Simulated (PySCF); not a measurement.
# C₃BCl₂F₃: core binding energies at several levels of theory, part 2 of 4

PySCF 2.14.0. Atoms count from 0. The steps go on from the part before.

## 5. X-ray photoelectron lines: PBE0, X2C

Job settings and geometry (Å):

```
{"job": {"kind": "xps", "xc": "PBE0"}, "charge": 0, "multiplicity": 1}
F     -2.181719    -1.414988     0.668072
C     -1.870717    -0.286261     0.036795
F     -2.359774    -0.356808    -1.197626
F     -2.471696     0.719308     0.665713
C     -0.414388    -0.075380     0.009798
C      0.785721     0.109821    -0.018972
B      2.288508     0.340641    -0.052339
Cl     2.969385     1.409853    -1.246509
Cl     3.314130    -0.463486     1.102679
```

Level: delta-SCF UKS PBE0, pcX-2 on the ionised atom, pcseg-1 elsewhere, spin-free X2C.

Output:

```text
ground state, core basis on atom 0 (F), 165 functions
  cycle   1  E = -1360.97006821  |g| = 9.21e-01
  cycle   2  E = -1360.78848109  |g| = 1.41e+00
  cycle   3  E = -1361.12060873  |g| = 1.93e-01
  cycle   4  E = -1361.12816860  |g| = 8.78e-02
  cycle   5  E = -1361.13005938  |g| = 2.09e-02
  cycle   6  E = -1361.13015308  |g| = 2.55e-03
  cycle   7  E = -1361.13015207  |g| = 9.39e-04
  cycle   8  E = -1361.13015334  |g| = 3.02e-04
  E(ground) = -1361.13058628 Eh
hole in F 1s of atom 0
  cycle   1  E = -1334.74294698  |g| = 2.59e+00
  cycle   2  E = -1333.92564374  |g| = 2.39e+00
  cycle   3  E = -1335.24648137  |g| = 8.59e-01
  cycle   4  E = -1335.45958788  |g| = 6.23e-01
  cycle   5  E = -1335.62520731  |g| = 1.78e-01
  cycle   6  E = -1335.63903300  |g| = 6.94e-02
  cycle   7  E = -1335.64112339  |g| = 1.80e-02
  cycle   8  E = -1335.64123301  |g| = 2.77e-03
  cycle   9  E = -1335.64123600  |g| = 1.31e-03
  cycle  10  E = -1335.64123869  |g| = 3.63e-04
  E(ion) = -1335.64167816 Eh   <S^2> = 0.7555   hole on atom = 1.000   binding energy = 693.589 eV
ground state, core basis on atom 1 (C), 165 functions
  cycle   1  E = -1361.09240806  |g| = 1.09e-01
  cycle   2  E = -1361.09063705  |g| = 1.38e-01
  cycle   3  E = -1361.09360569  |g| = 2.68e-02
  cycle   4  E = -1361.09360943  |g| = 2.59e-02
  cycle   5  E = -1361.09377877  |g| = 1.50e-03
  cycle   6  E = -1361.09377928  |g| = 2.21e-04
  E(ground) = -1361.09398188 Eh
hole in C 1s of atom 1
  cycle   1  E = -1349.57591764  |g| = 1.51e+00
  cycle   2  E = -1335.56552347  |g| = 4.41e+00
  cycle   3  E = -1349.60881466  |g| = 9.01e-01
  cycle   4  E = -1349.91986684  |g| = 6.65e-01
  cycle   5  E = -1350.07881031  |g| = 2.25e-01
  cycle   6  E = -1350.09304020  |g| = 1.53e-01
  cycle   7  E = -1350.10414651  |g| = 1.42e-02
  cycle   8  E = -1350.10424765  |g| = 4.17e-03
  cycle   9  E = -1350.10425800  |g| = 1.77e-03
  cycle  10  E = -1350.10426011  |g| = 1.14e-03
  cycle  11  E = -1350.10426185  |g| = 5.17e-04
  cycle  12  E = -1350.10426267  |g| = 2.82e-04
  E(ion) = -1350.10449892 Eh   <S^2> = 0.7650   hole on atom = 1.000   binding energy = 299.039 eV
ground state, core basis on atom 4 (C), 165 functions
  cycle   1  E = -1361.08632222  |g| = 6.29e-02
  cycle   2  E = -1361.08623862  |g| = 3.01e-02
  cycle   3  E = -1361.08609317  |g| = 3.82e-02
  cycle   4  E = -1361.08643063  |g| = 8.91e-03
  cycle   5  E = -1361.08644889  |g| = 7.56e-04
  cycle   6  E = -1361.08644766  |g| = 2.06e-04
  E(ground) = -1361.08660832 Eh
hole in C 1s of atom 4
  cycle   1  E = -1349.79820373  |g| = 1.52e+00
  cycle   2  E = -1348.41041397  |g| = 2.13e+00
  cycle   3  E = -1350.25938285  |g| = 4.45e-01
  cycle   4  E = -1350.34633306  |g| = 2.30e-01
  cycle   5  E = -1350.36753841  |g| = 9.38e-02
  cycle   6  E = -1350.37126093  |g| = 2.48e-02
  cycle   7  E = -1350.37162178  |g| = 1.29e-02
  cycle   8  E = -1350.37177670  |g| = 5.25e-03
  cycle   9  E = -1350.37186922  |g| = 3.58e-03
  cycle  10  E = -1350.37190682  |g| = 2.13e-03
  cycle  11  E = -1350.37191408  |g| = 3.73e-04
  E(ion) = -1350.37205525 Eh   <S^2> = 0.8046   hole on atom = 1.000   binding energy = 291.558 eV
ground state, core basis on atom 5 (C), 165 functions
  cycle   1  E = -1361.08429122  |g| = 6.63e-02
  cycle   2  E = -1361.08299839  |g| = 7.95e-02
  cycle   3  E = -1361.08413741  |g| = 4.13e-02
  cycle   4  E = -1361.08456279  |g| = 2.65e-03
  cycle   5  E = -1361.08456350  |g| = 3.11e-04
  E(ground) = -1361.08467393 Eh
hole in C 1s of atom 5
  cycle   1  E = -1349.81115747  |g| = 1.52e+00
  cycle   2  E = -1348.95503427  |g| = 1.90e+00
  cycle   3  E = -1350.17333624  |g| = 6.70e-01
  cycle   4  E = -1350.33572382  |g| = 2.85e-01
  cycle   5  E = -1350.37455525  |g| = 7.80e-02
  cycle   6  E = -1350.37711144  |g| = 2.20e-02
  cycle   7  E = -1350.37741114  |g| = 7.77e-03
  cycle   8  E = -1350.37754718  |g| = 4.89e-03
  cycle   9  E = -1350.37766603  |g| = 2.61e-03
  cycle  10  E = -1350.37768923  |g| = 1.41e-03
  cycle  11  E = -1350.37769017  |g| = 3.25e-04
  E(ion) = -1350.37778612 Eh   <S^2> = 0.8086   hole on atom = 1.000   binding energy = 291.349 eV
ground state, core basis on atom 6 (B), 165 functions
  cycle   1  E = -1361.07828731  |g| = 5.35e-02
  cycle   2  E = -1361.07813594  |g| = 3.87e-02
  cycle   3  E = -1361.07844651  |g| = 1.99e-02
  cycle   4  E = -1361.07851848  |g| = 1.26e-02
  cycle   5  E = -1361.07855559  |g| = 8.10e-04
  cycle   6  E = -1361.07855508  |g| = 1.06e-04
  E(ground) = -1361.07860141 Eh
hole in B 1s of atom 6
  cycle   1  E = -1353.34249449  |g| = 1.18e+00
  cycle   2  E = -1351.98321120  |g| = 1.95e+00
  cycle   3  E = -1353.64926472  |g| = 4.73e-01
  cycle   4  E = -1353.70228661  |g| = 3.59e-01
  cycle   5  E = -1353.76854608  |g| = 9.00e-02
  cycle   6  E = -1353.77239983  |g| = 1.88e-02
  cycle   7  E = -1353.77254508  |g| = 7.49e-03
  cycle   8  E = -1353.77258390  |g| = 2.53e-03
  cycle   9  E = -1353.77259798  |g| = 1.61e-03
  cycle  10  E = -1353.77260480  |g| = 8.86e-04
  cycle  11  E = -1353.77260817  |g| = 3.76e-04
  E(ion) = -1353.77261688 Eh   <S^2> = 0.7831   hole on atom = 1.000   binding energy = 198.806 eV
ground state, core basis on atom 7 (Cl), 176 functions
  cycle   1  E = -1361.26574828  |g| = 3.24e-01
  cycle   2  E = -1361.26587238  |g| = 3.13e-02
  cycle   3  E = -1361.26584913  |g| = 2.26e-02
  cycle   4  E = -1361.26589705  |g| = 1.37e-02
  cycle   5  E = -1361.26594251  |g| = 2.47e-03
  cycle   6  E = -1361.26594382  |g| = 3.43e-04
  E(ground) = -1361.26589051 Eh
hole in Cl 1s of atom 7
  cycle   1  E = -1256.14271517  |g| = 5.51e+00
  cycle   2  E = -1256.75841665  |g| = 2.01e+00
  cycle   3  E = -1257.14423021  |g| = 7.17e-01
  cycle   4  E = -1257.23686900  |g| = 5.30e-01
  cycle   5  E = -1257.38150068  |g| = 1.44e-01
  cycle   6  E = -1257.39131109  |g| = 3.14e-02
  cycle   7  E = -1257.39184542  |g| = 1.02e-02
  cycle   8  E = -1257.39190006  |g| = 2.40e-03
  cycle   9  E = -1257.39190072  |g| = 4.46e-04
  E(ion) = -1257.39191875 Eh   <S^2> = 0.7512   hole on atom = 1.000   binding energy = 2826.555 eV
hole in Cl 2p of atom 7
  cycle   1  E = -1353.19365770  |g| = 1.66e+00
  cycle   2  E = -1353.29537212  |g| = 1.13e+00
  cycle   3  E = -1353.58167938  |g| = 3.65e-01
  cycle   4  E = -1353.62956688  |g| = 2.27e-01
  cycle   5  E = -1353.65398773  |g| = 6.46e-02
  cycle   6  E = -1353.65622150  |g| = 1.42e-02
  cycle   7  E = -1353.65632108  |g| = 2.90e-03
  cycle   8  E = -1353.65632564  |g| = 9.19e-04
  cycle   9  E = -1353.65632637  |g| = 3.59e-04
  E(ion) = -1353.65629272 Eh   <S^2> = 0.7522   hole on atom = 1.001   binding energy = 207.068 eV
  2p3/2 = 206.429 eV   2p1/2 = 208.075 eV
```

Wall time 82 s (1 thread of Arm Neoverse V2, shared host); peak memory 0.76 GiB.

Binding energies by hole, beside the orbital energy of the ground state; the difference holds orbital relaxation and, for a density functional, its self-interaction error:

| hole | stands for | environment | ΔSCF (eV; 2p as the shell's mean) | −ε (eV) | ⟨S²⟩ |
| --- | --- | --- | --- | --- | --- |
| F1s on F0 | F0, F2, F3 | fluorine of a CF3 group | 693.59 | 676.3 | 0.756 |
| C1s on C1 | C1 | CF3 carbon | 299.04 | 286.5 | 0.765 |
| C1s on C4 | C4 | alkyne carbon | 291.56 | 280.2 | 0.805 |
| C1s on C5 | C5 | alkyne carbon | 291.35 | 279.8 | 0.809 |
| B1s on B6 | B6 | boron bonded to C, 2 Cl | 198.81 | 188.4 | 0.783 |
| Cl1s on Cl7 | Cl7, Cl8 | chlorine bonded to B | 2826.55 | 2778.1 | 0.751 |
| Cl2p on Cl7 | Cl7, Cl8 | chlorine bonded to B | 206.98 | 198.5 | 0.752 |

Each hole run stands for the others of its class of like atoms.

With the spin-orbit splitting: Cl7 2p3/2 206.43, 2p1/2 208.07 eV. The table gives each 2p level as the mean over the whole 2p shell (two parts 2p3/2, one part 2p1/2), which differs a little from the single hole in the log.

## 6. X-ray photoelectron lines: PBE, X2C

The job, as its differences from that of step 5:

```diff
@@ -1,2 +1,2 @@
-{"job": {"kind": "xps", "xc": "PBE0"}, "charge": 0, "multiplicity": 1}
+{"job": {"kind": "xps", "xc": "PBE"}, "charge": 0, "multiplicity": 1}
 F     -2.181719    -1.414988     0.668072
```

Method: delta-SCF UKS PBE, pcX-2 on the ionised atom, pcseg-1 elsewhere, spin-free X2C.

Output:

```text
ground state, core basis on atom 0 (F), 165 functions
  cycle   1  E = -1360.92193171  |g| = 9.07e-01
  cycle   2  E = -1360.47294333  |g| = 1.84e+00
  cycle   3  E = -1361.02780668  |g| = 3.97e-01
  cycle   4  E = -1361.06723577  |g| = 1.28e-01
  cycle   5  E = -1361.07118496  |g| = 4.11e-02
  cycle   6  E = -1361.07158882  |g| = 9.88e-03
  cycle   7  E = -1361.07161205  |g| = 2.65e-03
  cycle   8  E = -1361.07161083  |g| = 1.14e-03
  cycle   9  E = -1361.07160968  |g| = 1.55e-04
  E(ground) = -1361.07211045 Eh
hole in F 1s of atom 0
  cycle   1  E = -1334.69565163  |g| = 2.61e+00
  cycle   2  E = -1332.22569424  |g| = 2.89e+00
  cycle   3  E = -1334.17363876  |g| = 1.44e+00
  cycle   4  E = -1335.16125583  |g| = 9.49e-01
  cycle   5  E = -1335.52861379  |g| = 3.78e-01
  cycle   6  E = -1335.57643406  |g| = 2.06e-01
  cycle   7  E = -1335.59833715  |g| = 5.93e-02
  cycle   8  E = -1335.59981329  |g| = 1.00e-02
  cycle   9  E = -1335.59984785  |g| = 5.07e-03
  cycle  10  E = -1335.59985709  |g| = 1.28e-03
  cycle  11  E = -1335.59986133  |g| = 6.28e-04
  cycle  12  E = -1335.59986102  |g| = 1.27e-04
  E(ion) = -1335.60038359 Eh   <S^2> = 0.7545   hole on atom = 1.000   binding energy = 693.121 eV
ground state, core basis on atom 1 (C), 165 functions
  cycle   1  E = -1361.03337636  |g| = 1.20e-01
  cycle   2  E = -1361.02827282  |g| = 1.95e-01
  cycle   3  E = -1361.03392867  |g| = 6.10e-02
  cycle   4  E = -1361.03403217  |g| = 5.74e-02
  cycle   5  E = -1361.03486756  |g| = 5.23e-03
  cycle   6  E = -1361.03487437  |g| = 7.66e-04
  cycle   7  E = -1361.03487439  |g| = 2.31e-04
  E(ground) = -1361.03506883 Eh
hole in C 1s of atom 1
  cycle   1  E = -1349.54679871  |g| = 1.52e+00
  cycle   2  E = -1330.47836013  |g| = 4.92e+00
  cycle   3  E = -1348.97528837  |g| = 1.32e+00
  cycle   4  E = -1349.65551426  |g| = 9.70e-01
  cycle   5  E = -1349.84636295  |g| = 5.93e-01
  cycle   6  E = -1350.05964553  |g| = 1.91e-01
  cycle   7  E = -1350.07404047  |g| = 1.09e-01
  cycle   8  E = -1350.08019888  |g| = 2.25e-02
  cycle   9  E = -1350.08042437  |g| = 1.13e-02
  cycle  10  E = -1350.08046811  |g| = 3.47e-03
  cycle  11  E = -1350.08047362  |g| = 1.89e-03
  cycle  12  E = -1350.08047537  |g| = 4.15e-04
  E(ion) = -1350.08071280 Eh   <S^2> = 0.7618   hole on atom = 1.000   binding energy = 298.083 eV
ground state, core basis on atom 4 (C), 165 functions
  cycle   1  E = -1361.02803605  |g| = 7.74e-02
  cycle   2  E = -1361.02727589  |g| = 5.96e-02
  cycle   3  E = -1361.02575328  |g| = 9.72e-02
  cycle   4  E = -1361.02810511  |g| = 1.87e-02
  cycle   5  E = -1361.02820297  |g| = 2.02e-03
  cycle   6  E = -1361.02820285  |g| = 7.72e-04
  cycle   7  E = -1361.02820162  |g| = 1.37e-04
  E(ground) = -1361.02835673 Eh
hole in C 1s of atom 4
  cycle   1  E = -1349.76080375  |g| = 1.53e+00
  cycle   2  E = -1344.51523209  |g| = 3.07e+00
  cycle   3  E = -1349.81095733  |g| = 9.00e-01
  cycle   4  E = -1349.85113518  |g| = 1.01e+00
  cycle   5  E = -1350.28744764  |g| = 3.03e-01
  cycle   6  E = -1350.33380338  |g| = 8.22e-02
  cycle   7  E = -1350.33650085  |g| = 3.02e-02
  cycle   8  E = -1350.33688460  |g| = 9.66e-03
  cycle   9  E = -1350.33693161  |g| = 3.25e-03
  cycle  10  E = -1350.33693743  |g| = 1.70e-03
  cycle  11  E = -1350.33693917  |g| = 8.87e-04
  cycle  12  E = -1350.33694010  |g| = 6.81e-04
  cycle  13  E = -1350.33694150  |g| = 2.62e-04
  E(ion) = -1350.33707420 Eh   <S^2> = 0.7818   hole on atom = 1.000   binding energy = 290.925 eV
ground state, core basis on atom 5 (C), 165 functions
  cycle   1  E = -1361.02618246  |g| = 8.27e-02
  cycle   2  E = -1361.02095729  |g| = 1.49e-01
  cycle   3  E = -1361.02531117  |g| = 7.05e-02
  cycle   4  E = -1361.02660121  |g| = 7.80e-03
  cycle   5  E = -1361.02661237  |g| = 1.14e-03
  cycle   6  E = -1361.02661429  |g| = 3.64e-04
  E(ground) = -1361.02670152 Eh
hole in C 1s of atom 5
  cycle   1  E = -1349.77289498  |g| = 1.53e+00
  cycle   2  E = -1344.15265022  |g| = 3.08e+00
  cycle   3  E = -1349.46281583  |g| = 1.07e+00
  cycle   4  E = -1349.99243464  |g| = 8.92e-01
  cycle   5  E = -1350.28577802  |g| = 3.35e-01
  cycle   6  E = -1350.33366825  |g| = 1.26e-01
  cycle   7  E = -1350.34157861  |g| = 4.39e-02
  cycle   8  E = -1350.34267896  |g| = 1.06e-02
  cycle   9  E = -1350.34274384  |g| = 5.67e-03
  cycle  10  E = -1350.34275886  |g| = 1.67e-03
  cycle  11  E = -1350.34276267  |g| = 8.99e-04
  cycle  12  E = -1350.34276497  |g| = 8.42e-04
  cycle  13  E = -1350.34276217  |g| = 2.36e-04
  E(ion) = -1350.34284010 Eh   <S^2> = 0.7824   hole on atom = 1.000   binding energy = 290.723 eV
ground state, core basis on atom 6 (B), 165 functions
  cycle   1  E = -1361.01969156  |g| = 6.43e-02
  cycle   2  E = -1361.01889067  |g| = 6.27e-02
  cycle   3  E = -1361.01957864  |g| = 4.03e-02
  cycle   4  E = -1361.01973347  |g| = 3.37e-02
  cycle   5  E = -1361.02002528  |g| = 2.75e-03
  cycle   6  E = -1361.02002809  |g| = 3.83e-04
  E(ground) = -1361.02003158 Eh
hole in B 1s of atom 6
  cycle   1  E = -1353.30741913  |g| = 1.19e+00
  cycle   2  E = -1349.40204969  |g| = 2.75e+00
  cycle   3  E = -1353.37443633  |g| = 8.21e-01
  cycle   4  E = -1353.52634957  |g| = 6.29e-01
  cycle   5  E = -1353.70384715  |g| = 2.99e-01
  cycle   6  E = -1353.73213287  |g| = 1.45e-01
  cycle   7  E = -1353.74300339  |g| = 4.23e-02
  cycle   8  E = -1353.74401879  |g| = 1.95e-02
  cycle   9  E = -1353.74426865  |g| = 3.91e-03
  cycle  10  E = -1353.74428129  |g| = 1.28e-03
  cycle  11  E = -1353.74428308  |g| = 5.81e-04
  cycle  12  E = -1353.74428148  |g| = 2.54e-04
  E(ion) = -1353.74425078 Eh   <S^2> = 0.7781   hole on atom = 1.000   binding energy = 197.984 eV
ground state, core basis on atom 7 (Cl), 176 functions
  cycle   1  E = -1361.20955902  |g| = 4.13e-01
  cycle   2  E = -1361.20959945  |g| = 5.12e-02
  cycle   3  E = -1361.20843811  |g| = 7.63e-02
  cycle   4  E = -1361.20924596  |g| = 4.91e-02
  cycle   5  E = -1361.20985225  |g| = 7.50e-03
  cycle   6  E = -1361.20986895  |g| = 1.43e-03
  cycle   7  E = -1361.20986799  |g| = 1.71e-04
  E(ground) = -1361.20976978 Eh
hole in Cl 1s of atom 7
  cycle   1  E = -1256.13380226  |g| = 5.56e+00
  cycle   2  E = -1255.42922526  |g| = 2.73e+00
  cycle   3  E = -1248.49403492  |g| = 2.88e+00
  cycle   4  E = -1257.07651439  |g| = 6.80e-01
  cycle   5  E = -1256.89817236  |g| = 8.98e-01
  cycle   6  E = -1257.36545077  |g| = 2.08e-01
  cycle   7  E = -1257.37570489  |g| = 1.87e-01
  cycle   8  E = -1257.38889257  |g| = 1.04e-01
  cycle   9  E = -1257.39400912  |g| = 2.72e-02
  cycle  10  E = -1257.39435565  |g| = 6.40e-03
  cycle  11  E = -1257.39437537  |g| = 2.21e-03
  cycle  12  E = -1257.39437650  |g| = 6.66e-04
  cycle  13  E = -1257.39437627  |g| = 2.31e-04
  E(ion) = -1257.39437900 Eh   <S^2> = 0.7509   hole on atom = 1.000   binding energy = 2824.961 eV
hole in Cl 2p of atom 7
  cycle   1  E = -1353.15246887  |g| = 1.67e+00
  cycle   2  E = -1352.31057285  |g| = 1.79e+00
  cycle   3  E = -1353.17555246  |g| = 8.62e-01
  cycle   4  E = -1353.45737155  |g| = 5.62e-01
  cycle   5  E = -1353.59328629  |g| = 2.22e-01
  cycle   6  E = -1353.61724410  |g| = 7.25e-02
  cycle   7  E = -1353.61983613  |g| = 2.46e-02
  cycle   8  E = -1353.62019632  |g| = 8.00e-03
  cycle   9  E = -1353.62023498  |g| = 2.04e-03
  cycle  10  E = -1353.62023644  |g| = 8.60e-04
  cycle  11  E = -1353.62023615  |g| = 1.70e-04
  E(ion) = -1353.62017053 Eh   <S^2> = 0.7513   hole on atom = 1.001   binding energy = 206.524 eV
  2p3/2 = 205.862 eV   2p1/2 = 207.522 eV
```

Wall time 30 s (1 thread of Arm Neoverse V2, shared host); peak memory 0.69 GiB.

The holes in one table. −ε is the ground-state orbital energy:

| hole | stands for | environment | ΔSCF (eV; 2p as the shell's mean) | −ε (eV) | ⟨S²⟩ |
| --- | --- | --- | --- | --- | --- |
| F1s on F0 | F0, F2, F3 | fluorine of a CF3 group | 693.12 | 662.1 | 0.755 |
| C1s on C1 | C1 | CF3 carbon | 298.08 | 276.8 | 0.762 |
| C1s on C4 | C4 | alkyne carbon | 290.92 | 270.7 | 0.782 |
| C1s on C5 | C5 | alkyne carbon | 290.72 | 270.3 | 0.782 |
| B1s on B6 | B6 | boron bonded to C, 2 Cl | 197.98 | 180.5 | 0.778 |
| Cl1s on Cl7 | Cl7, Cl8 | chlorine bonded to B | 2824.96 | 2749.3 | 0.751 |
| Cl2p on Cl7 | Cl7, Cl8 | chlorine bonded to B | 206.42 | 191.1 | 0.751 |

Each hole run stands for the others of its class of like atoms.

With the spin-orbit splitting: Cl7 2p3/2 205.86, 2p1/2 207.52 eV. The table gives each 2p level as the mean over the whole 2p shell (two parts 2p3/2, one part 2p1/2), which differs a little from the single hole in the log.

(Part 2 of 4 ends here.)
